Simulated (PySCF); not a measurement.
# C2H5ClO2Si: the cost of one run

The runs use PySCF 2.14.0, with density-fitted response routines of our own; the level of theory stands in each step. All values are computed, except where a source is named. Atoms are numbered from 0 throughout.

## 1. Starting geometry

11 atoms, charge 0, multiplicity 1; geometry from: PBE0-D3(BJ)/def2-SVP.

Bonds of the start (Å): O0–Si1 1.64, Si1–O2 1.69, O2–C3 1.43, C3–C4 1.54, C4–Cl5 1.80, C4–Si1 1.90, O0–H6 0.97, Si1–H7 1.48, C3–H8 1.10, C3–H9 1.10, C4–H10 1.10.

## 2. Core-electron binding energies: SCAN, X2C

Job settings and geometry (Å):

```
{"job": {"kind": "xps"}, "charge": 0, "multiplicity": 1}
O      2.313209    -0.191573     0.075559
Si     0.806194    -0.598507     0.585308
O     -0.206858    -1.389346    -0.507381
C     -1.177389    -0.335407    -0.559261
C     -0.523488     0.739733     0.328979
Cl     0.123054     2.138531    -0.592474
H      2.333674     0.478594    -0.619584
H      0.992205    -1.311641     1.867882
H     -1.340206     0.003942    -1.595297
H     -2.141702    -0.676285    -0.144153
H     -1.146541     1.133804     1.140709
```

Method: delta-SCF UKS SCAN, pcX-2 on the ionised atom, pcseg-1 elsewhere, spin-free X2C.

Launch:

```sh
> OMP_NUM_THREADS=1 python probes_run.py task.json out
```

This one command runs all jobs of the session in turn.

**Question.** How long does this first job take on 1 thread of Arm Neoverse V1, shared host, and how much memory does it need?

About 44 s, with a peak of 0.52 GiB.
